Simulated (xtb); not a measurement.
# GFN0-xTB run of C3H3GeN (SMILES C#[C][GeH2][C]#N)

What is the energy change on altering one bond length of C3H3GeN at GFN0-xTB? 

Program for the calculation: xtb 6.7.1.

12 further runs of the same task are left out: 12 set aside as unsound or not needed.

### 1 The system as given

C3H3GeN has 8 atoms, charge 0, and is taken as a singlet. SMILES: `C#[C][GeH2][C]#N`. Geometry: a GFN2-xTB relaxation, a rough one for these elements and not checked as a minimum.

Bond lengths: C1–C2 1.203 Å, C2–Ge3 1.891 Å, Ge3–C4 1.915 Å, C4–N5 1.144 Å, C1–H6 1.053 Å, Ge3–H7 1.496 Å, Ge3–H8 1.496 Å. Angles: C1–C2–Ge3 179.2°, C2–Ge3–C4 107.5°, Ge3–C4–N5 179.2°, C2–C1–H6 179.6°, C2–Ge3–H7 110.9°, C2–Ge3–H8 110.6°, C4–Ge3–H7 107.6°, C4–Ge3–H8 107.5°, H7–Ge3–H8 112.4°.

### 2 Energy and gradient at GFN0-xTB

.CHRG

```
0
```

.UHF

```
0
```

geom.xyz

```xyz
8

C     -1.78734000     0.92339000     1.14720000
C     -0.78744000     0.38313000     0.75295000
Ge     0.77441000    -0.48861000     0.13805000
C      0.85025000    -0.26505000    -1.76185000
N      0.90869000    -0.14001000    -2.89778000
H     -2.66167000     1.40174000     1.48751000
H      2.00129000     0.14215000     0.71750000
H      0.70182000    -1.95672000     0.41640000
```

The run is started by

```
xtb --gfn 0 --grad -P 1 -- geom.xyz > run.log 2> xtb.err
```

What it wrote:

```text
* xtb version 6.7.1
[...]
          :  # basis functions                  32          :
[...]
          :  # electrons                        24          :
[...]
 Zeroth order Hamiltonian       ...        0 min,  0.000 sec ( 15.546%)
[...]
         ::                     SUMMARY                     ::
         :::::::::::::::::::::::::::::::::::::::::::::::::::::
         :: total energy             -12.944149353543 Eh    ::
         :: gradient norm              0.030125798174 Eh/a0 ::
         :: HOMO-LUMO gap              5.011654345509 eV    ::
         ::.................................................::
         :: H0 energy                -13.063042859269 Eh    ::
         :: repulsion energy           0.271080152626 Eh    ::
         :: electrostat energy        -0.139706186343 Eh    ::
         :: -> Gsolv                   0.000000000000 Eh    ::
         ::    -> Gsasa                0.000000000000 Eh    ::
         ::    -> Gshift               0.000000000000 Eh    ::
         :: dispersion energy         -0.001931753561 Eh    ::
         :: short-range corr.         -0.010548706996 Eh    ::
         :: add. restraining           0.000000000000 Eh    ::
         :: total charge               0.000000000000 e     ::
         :::::::::::::::::::::::::::::::::::::::::::::::::::::
[...]
        12        2.0000           -0.4553336             -12.3903 (HOMO)
        13                         -0.2711587              -7.3786 (LUMO)
[...]
     #   Z          covCN         q      C6AA      α(0)
     1   6          1.911    -0.097    34.341     9.453
     2   6          1.878    -0.231    38.623    10.026
     3  32          3.673     0.646   173.729    23.517
     4   6          1.805     0.188    27.159     8.412
     5   7          0.912    -0.555    34.414     8.491
     6   1          0.928     0.177     1.220     1.728
     7   1          0.939    -0.065     4.466     3.304
     8   1          0.939    -0.065     4.463     3.303
[...]
     #   Z sym  total        # sym  WBO       # sym  WBO       # sym  WBO
 ---------------------------------------------------------------------------
     1   6      3.967 --     2      2.861     6      0.964     3      0.112
     2   6      3.914 --     1      2.861     3      0.963
     3  32      3.835 --     2      0.963     7      0.885     8      0.885
                             4      0.876     1      0.112
     4   6      3.768 --     5      2.805     3      0.876
     5   7      2.933 --     4      2.805
     6   1      0.986 --     1      0.964
     7   1      0.974 --     3      0.885
     8   1      0.974 --     3      0.885
 ---------------------------------------------------------------------------
[...]
          | TOTAL ENERGY              -12.944149353543 Eh   |
          | GRADIENT NORM               0.030125798174 Eh/α |
          | HOMO-LUMO GAP               5.011654345509 eV   |
           -------------------------------------------------
[...]
```

Standard error:

```text
normal termination of xtb
```

It took 0.017 s on 1 thread of Arm Neoverse V2, shared host.

### 3 The distorted shape

input.inp

```
$chrg 0
$spin 0
$end
```

coord

```
$coord angs
    -1.9713540     0.8287850     1.0602910  C
    -0.9714540     0.2885250     0.6660410  C
     0.5903960    -0.5832150     0.0511410  Ge
     0.6662360    -0.3596550    -1.8487590  C
     0.7246760    -0.2346150    -2.9846890  N
    -2.8456840     1.3071350     1.4006010  H
     2.0012900     0.1421500     0.7175000  H
     0.5178060    -2.0513250     0.3294910  H
$end
```

The run is started by

```
xtb coord --json --input input.inp --gfn 0 --grad -P 1 > out.txt 2> xtb.err
```

What it wrote, shortened:

```text
* xtb version 6.7.1
[...]
          :  # basis functions                  32          :
[...]
          :  # electrons                        24          :
[...]
 Zeroth order Hamiltonian       ...        0 min,  0.000 sec ( 16.899%)
[...]
         ::                     SUMMARY                     ::
         :::::::::::::::::::::::::::::::::::::::::::::::::::::
         :: total energy             -12.933137643437 Eh    ::
         :: gradient norm              0.063906551445 Eh/a0 ::
         :: HOMO-LUMO gap              4.842065556247 eV    ::
         ::.................................................::
         :: H0 energy                -13.045482020322 Eh    ::
         :: repulsion energy           0.262945493711 Eh    ::
         :: electrostat energy        -0.138121658655 Eh    ::
         :: -> Gsolv                   0.000000000000 Eh    ::
         ::    -> Gsasa                0.000000000000 Eh    ::
         ::    -> Gshift               0.000000000000 Eh    ::
         :: dispersion energy         -0.001930751176 Eh    ::
         :: short-range corr.         -0.010548706996 Eh    ::
         :: add. restraining           0.000000000000 Eh    ::
         :: total charge               0.000000000000 e     ::
         :::::::::::::::::::::::::::::::::::::::::::::::::::::
[...]
        12        2.0000           -0.4556508             -12.3989 (HOMO)
        13                         -0.2777081              -7.5568 (LUMO)
[...]
          | TOTAL ENERGY              -12.933137643437 Eh   |
          | GRADIENT NORM               0.063906551445 Eh/α |
          | HOMO-LUMO GAP               4.842065556247 eV   |
           -------------------------------------------------
[...]
```

Standard error:

```text
normal termination of xtb
```

It took 0.017 s on 1 thread of Arm Neoverse V2, shared host.

### 4 Outcome

At GFN0-xTB:

| quantity | value |
| --- | --- |
| first shape: total energy | -12.94415 Eh |
| first shape: dipole moment | 4.88 D |
| first shape: HOMO energy | -12.39 eV |
| first shape: LUMO energy | -7.38 eV |
| first shape: HOMO–LUMO gap | 5.01 eV |
| first shape: dispersion energy | -5.07 kJ/mol |
| first shape: largest force on an atom | 1.151 eV/Å |
| first shape: mean polarisability (D4 model) | 68.2 bohr³ |
| distorted shape: total energy | -12.93314 Eh |
| distorted shape: dipole moment | 4.71 D |
| distorted shape: HOMO energy | -12.40 eV |
| distorted shape: LUMO energy | -7.56 eV |
| distorted shape: HOMO–LUMO gap | 4.84 eV |
| distorted shape: dispersion energy | -5.07 kJ/mol |
| distorted shape: largest force on an atom | 2.175 eV/Å |
| distorted shape: mean polarisability (D4 model) | 68.3 bohr³ |
| energy change with the Ge3–H7 bond stretched from 1.496 to 1.721 Å | 0.300 eV |

**Reading.** With the Ge3–H7 bond stretched from 1.496 to 1.721 Å the energy rises by 0.30 eV (28.9 kJ/mol). The first shape isn't relaxed at this level, so the change isn't measured from a minimum. The largest force (first shape) is 1.15 eV/Å: the shape isn't a stationary point for this species at this level.
